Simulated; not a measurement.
**HgSe: how the settings move a single-point run**

How sensitive is a single-point run of HgSe to its settings? A reference run comes first, then five runs with altered input. The cell is built on a prototype (rocksalt) and needn't be the phase found in nature.

Method: reference: DFT, HSE06, plane waves, PAW.

8 further runs of the same task are left out: 1 for a known fault of the program, 7 that didn't finish.

## 1. Starting point

It takes space group Fm-3m (No. 225, cubic). Conventional cell: a = 5.739 Å, b = 5.739 Å, c = 5.739 Å, α = 90.00°, β = 90.00°, γ = 90.00°. Around Hg (site symmetry m-3m) lie 6 Se at 2.87 Å. Around Se (site symmetry m-3m) lie 6 Hg at 2.87 Å.

Coordinates:

```cif
data_structure
_symmetry_space_group_name_H-M 'P 1'
_symmetry_Int_Tables_number 1
_cell_length_a 4.0578
_cell_length_b 4.0578
_cell_length_c 4.0578
_cell_angle_alpha 60.000
_cell_angle_beta 60.000
_cell_angle_gamma 60.000
_cell_volume 47.25
loop_
_atom_site_label
_atom_site_type_symbol
_atom_site_fract_x
_atom_site_fract_y
_atom_site_fract_z
_atom_site_occupancy
Hg1 Hg 0.00000 0.00000 0.00000 1
Se1 Se 0.50000 0.50000 0.50000 1
```

## 2. Baseline

input.yaml reads:

```yaml
crystal:
  lattice:
    - [0.0, 2.8693166983, 2.8693166983]
    - [2.8693166983, 0.0, 2.8693166983]
    - [2.8693166983, 2.8693166983, 0.0]
  atoms:
    - { symbol: Hg, position: [0.0, 0.0, 0.0] }
    - { symbol: Se, position: [0.5, 0.5, 0.5] }
kpoints:
  mp_grid: { grid: [4, 4, 4] }
hamiltonian:
  xc: hse06
scf:
  occupations: { method: fermi_dirac, width: 0.02 }
  n_extra_bands: 4
output:
  forces: true
  stress: true
  eigenvalues: true
```

Run with:

```
$ dft run input.yaml --threads 4 --pin off --max-ram 3686MiB --backend cpu --events-out ev --progress --plain --runs-dir out
```

The log of the run (excerpt; [...] marks lines left out):

```text
Warning: output.stress: scf.convergence.dr2_threshold = 1e-7 eV (the SCF's general default) is looser than the 2e-10 eV advised for a printed stress (1e-10 eV for each atom of the cell: 2). What an SCF threshold leaves in a stress goes as its square root, and in the free energy as the [...]
Warning: output.stress: scf.exx.energy_threshold = 1e-6 eV is looser than the 2e-8 eV advised for a stress under a hybrid functional (1e-8 eV for each atom of the cell: 2). Every SCF of the exchange loop can meet its threshold on dr2 while the loop round them stops early: no threshold on [...]
Warning: RAYON_NUM_THREADS=4 ignored (pool sized by the plan → 4); use --threads N
scf.n_extra_bands = 4 over 18 filled bands (N_el = 36.0): the run solves 22 bands
[...]
Pseudopotentials: kind: paw
Pseudopotential: Hg, paw, valence charge 20, recommended cutoff 420 eV (normal), Hg.paw
Pseudopotential: Se, paw, valence charge 16, recommended cutoff 420 eV (normal), Se.paw
Functional definition: HSE06
[...]
Crystal: 2 atoms, lattice volume = 47.246 Å³
Basis set: ecut = 420 eV, 941 PW (Γ), exchange–correlation on 60×60×60 points (8 copies of the dense FFT grid, shifted against one another)
Bands: 22, of which v1, the nominal top of the filled ones, is band 18 counted from 1 (17 counted from 0)
Symmetry: 48 space group operations
Space group: Fm-3m (ITA 225), of the structure as read, at distance tolerance 3.6e-5 Å
k-points: 8 of 64
[...]
SCF iter   1: F=—  HF=-19282.574187 eV  |F-HF|=—  |Δ(HF+E_count)|=         —  Δρ=3.74e-3  dr2=8.62e-3  ethr=1.77e-3  ⟨swp⟩=7.2  Hψ=694  notcnv=0
[...]
Frozen-core exchange: fock
[...]
SCF 2 stopped early in 7 iterations: F = -19287.336601 eV  dr2 = 9.15e-6
hybrid outer 1: dexx = +1.232e-2 eV, tail = 8.85e-5 eV
[...]
Frozen-core exchange: fock
[...]
SCF iter   5: F=-19287.336790 eV  HF=-19287.336790 eV  |F-HF|=2.39e-9  |Δ(HF+E_count)|=   1.07e-7  Δρ=2.37e-6  dr2=1.05e-8  ethr=1.02e-11  ⟨swp⟩=4.0  Hψ=556  notcnv=0
[...]
hybrid outer 2: dexx = +6.078e-7 eV, tail = 4.91e-8 eV, Δε = 3.82e-3 eV (about 1.35e-4 eV left of the loop's levels)
hybrid SCF converged: 2 outer / 12 inner (+7 warm-up), last move |dexx| = 6.08e-7 eV, tail = 4.91e-8 eV
Stability not checked: this state was not tested for a lower state beside it, because the functional holds exact exchange (a hybrid, or Hartree-Fock), whose exchange loop this test does not read (fock_operator; see scf.lower_state_search)
Free energy (F): -19287.336790 eV
Frozen-core exchange: fock
[...]
E sigma→0 (E₀):  -19287.335056 eV
Entropy (-TS):   -0.003468 eV (-1.734 meV/atom)
Fermi energy:    11.179443 eV
[...]
--- Forces (eV/Å), atoms counted from 1 ---
  atom   1  Hg    -0.00000000     0.00000000     0.00000000
  atom   2  Se    -0.00000000     0.00000000    -0.00000000
[...]
--- Stress (GPa, compression-positive) ---
        0.377746       0.000000       0.000000
       -0.000000       0.377746      -0.000000
       -0.000000      -0.000000       0.377746
  P = ⅓ Tr σ = 0.3777 GPa (3.777 kbar)
--- Band table (eV; the first three rows and the last of 8) ---
  k-point 0: bands = ["-108.2470", "-55.4586", "-55.4586", "-55.4586", "-40.0869", "-40.0869", "-40.0830", "-40.0830", "-40.0830", "-3.7570", "3.3163", "3.3163", "3.3513", "3.3513", "3.3513", "9.8603", "9.8603", "9.8603", "10.2677", "21.0764", "21.0764", "21.0764"]
[...]
```

It took 16 s on 4 threads of an x86-64 CPU, shared host; peak memory 0.78 GiB.

## 3. Changing settings: exchange pbe, correlation pbe, coeff 0.05, omega 0.3

Changes to input.yaml since step 2:

```diff
@@ -11,3 +11,3 @@
 hamiltonian:
-  xc: hse06
+  xc: { exchange: pbe, correlation: pbe, exx: { coeff: 0.05, omega: 0.3 } }
 scf:
```

Run with:

```
$ dft run input.yaml --threads 4 --pin off --max-ram 3686MiB --backend cpu --events-out ev --progress --plain --runs-dir out
```

The log of the run (excerpt; [...] marks lines left out):

```text
Warning: output.stress: scf.convergence.dr2_threshold = 1e-7 eV (the SCF's general default) is looser than the 2e-10 eV advised for a printed stress (1e-10 eV for each atom of the cell: 2). What an SCF threshold leaves in a stress goes as its square root, and in the free energy as the [...]
Warning: output.stress: scf.exx.energy_threshold = 1e-6 eV is looser than the 2e-8 eV advised for a stress under a hybrid functional (1e-8 eV for each atom of the cell: 2). Every SCF of the exchange loop can meet its threshold on dr2 while the loop round them stops early: no threshold on [...]
Warning: RAYON_NUM_THREADS=4 ignored (pool sized by the plan → 4); use --threads N
scf.n_extra_bands = 4 over 18 filled bands (N_el = 36.0): the run solves 22 bands
[...]
[... 3 set-up lines as earlier in the session ...]
Functional definition: unnamed
[...]
Crystal: 2 atoms, lattice volume = 47.246 Å³
Basis set: ecut = 420 eV, 941 PW (Γ), exchange–correlation on 60×60×60 points (8 copies of the dense FFT grid, shifted against one another)
[...]
Frozen-core exchange: fock
[...]
hybrid outer 1: dexx = +7.759e-5 eV, tail = 1.07e-7 eV
[...]
Frozen-core exchange: fock
[...]
SCF iter   2: F=-19283.506736 eV  HF=-19283.506736 eV  |F-HF|=1.64e-10  |Δ(HF+E_count)|=   1.51e-9  Δρ=1.40e-6  dr2=2.99e-10  ethr=3.67e-11  ⟨swp⟩=3.5  Hψ=421  notcnv=0
[...]
hybrid outer 2: dexx = +2.770e-10 eV, tail = 1.56e-9 eV, Δε = 8.78e-5 eV (about 1.31e-5 eV left of the loop's levels)
hybrid SCF converged: 2 outer / 8 inner (+7 warm-up), last move |dexx| = 2.77e-10 eV, tail = 1.56e-9 eV
Stability not checked: this state was not tested for a lower state beside it, because the functional holds exact exchange (a hybrid, or Hartree-Fock), whose exchange loop this test does not read (fock_operator; see scf.lower_state_search)
Free energy (F): -19283.506736 eV
Frozen-core exchange: fock
[...]
E sigma→0 (E₀):  -19283.505000 eV
Entropy (-TS):   -0.003471 eV (-1.736 meV/atom)
Fermi energy:    11.580457 eV
[...]
--- Forces (eV/Å), atoms counted from 1 ---
  atom   1  Hg     0.00000000    -0.00000000     0.00000000
  atom   2  Se     0.00000000    -0.00000000    -0.00000000
[...]
--- Stress (GPa, compression-positive) ---
        2.258150      -0.000000      -0.000000
       -0.000000       2.258150       0.000000
       -0.000000      -0.000000       2.258150
  P = ⅓ Tr σ = 2.2582 GPa (22.582 kbar)
--- Band table (eV; the first three rows and the last of 8) ---
[... band rows left out ...]
[...]
```

It took 14 s on 4 threads of an x86-64 CPU, shared host; peak memory 0.78 GiB.

After a change of functional the difference of the totals has no physical meaning; the pressure goes from 0.4 to 2.3 GPa. At this fixed cell a higher pressure means that this functional prefers a larger volume than the reference.

## 4. Variant: exchange pbe, correlation pbe, coeff 1.0, omega 0.2078

Changes to input.yaml since step 2:

```diff
@@ -11,3 +11,6 @@
 hamiltonian:
-  xc: hse06
+  xc:
+    exchange: pbe
+    correlation: pbe
+    exx: { coeff: 1.0, omega: 0.2078 }
 scf:
```

Run with:

```
$ dft run input.yaml --threads 4 --pin off --max-ram 3686MiB --backend cpu --events-out ev --progress --plain --runs-dir out
```

The log of the run (excerpt; [...] marks lines left out):

```text
Warning: output.stress: scf.convergence.dr2_threshold = 1e-7 eV (the SCF's general default) is looser than the 2e-10 eV advised for a printed stress (1e-10 eV for each atom of the cell: 2). What an SCF threshold leaves in a stress goes as its square root, and in the free energy as the [...]
Warning: output.stress: scf.exx.energy_threshold = 1e-6 eV is looser than the 2e-8 eV advised for a stress under a hybrid functional (1e-8 eV for each atom of the cell: 2). Every SCF of the exchange loop can meet its threshold on dr2 while the loop round them stops early: no threshold on [...]
Warning: RAYON_NUM_THREADS=4 ignored (pool sized by the plan → 4); use --threads N
scf.n_extra_bands = 4 over 18 filled bands (N_el = 36.0): the run solves 22 bands
[...]
[... 4 set-up lines as earlier in the session ...]
[...]
Crystal: 2 atoms, lattice volume = 47.246 Å³
Basis set: ecut = 420 eV, 941 PW (Γ), exchange–correlation on 60×60×60 points (8 copies of the dense FFT grid, shifted against one another)
[...]
hybrid outer 5: dexx = +2.126e-4 eV, tail = 6.21e-6 eV, Δε = 6.92e-2 eV (about 1.01e-2 eV left of the loop's levels)
[...]
Frozen-core exchange: fock
[...]
SCF iter   2: F=-19302.871214 eV  HF=-19302.871214 eV  |F-HF|=9.36e-9  |Δ(HF+E_count)|=   9.86e-8  Δρ=5.05e-6  dr2=8.27e-9  ethr=4.54e-11  ⟨swp⟩=4.5  Hψ=550  notcnv=0
[...]
hybrid outer 6: dexx = +9.755e-8 eV, tail = 4.96e-8 eV, Δε = 6.41e-4 eV (about 2.15e-4 eV left of the loop's levels), ΔF = 8.84e-29 eV/Å (tail 1.21e-28)
hybrid SCF converged: 6 outer / 32 inner (+7 warm-up), last move |dexx| = 9.76e-8 eV, tail = 4.96e-8 eV
Stability not checked: this state was not tested for a lower state beside it, because the functional holds exact exchange (a hybrid, or Hartree-Fock), whose exchange loop this test does not read (fock_operator; see scf.lower_state_search)
Free energy (F): -19302.871214 eV
Frozen-core exchange: fock
[...]
E sigma→0 (E₀):  -19302.871214 eV
Fermi energy:    9.903335 eV
[...]
--- Forces (eV/Å), atoms counted from 1 ---
  atom   1  Hg     0.00000000    -0.00000000    -0.00000000
  atom   2  Se    -0.00000000     0.00000000     0.00000000
[...]
--- Stress (GPa, compression-positive) ---
       -4.316343       0.000000      -0.000000
        0.000000      -4.316343       0.000000
        0.000000      -0.000000      -4.316343
  P = ⅓ Tr σ = -4.3163 GPa (-43.163 kbar)
--- Band table (eV; the first three rows and the last of 8) ---
[... band rows left out ...]
[...]
```

Run time: 24 s. Hardware: 4 threads of an x86-64 CPU, shared host; peak memory 0.79 GiB.

Total energies don't compare across a change of functional; the pressure goes from 0.4 to -4.3 GPa and a gap of 1.01 eV opens on the mesh. At this fixed cell a lower pressure means that this functional prefers a smaller volume than the reference. Cost: 39 SCF cycles against 19, 24 s against 16 s.

(Part 1 of 2 ends here.)
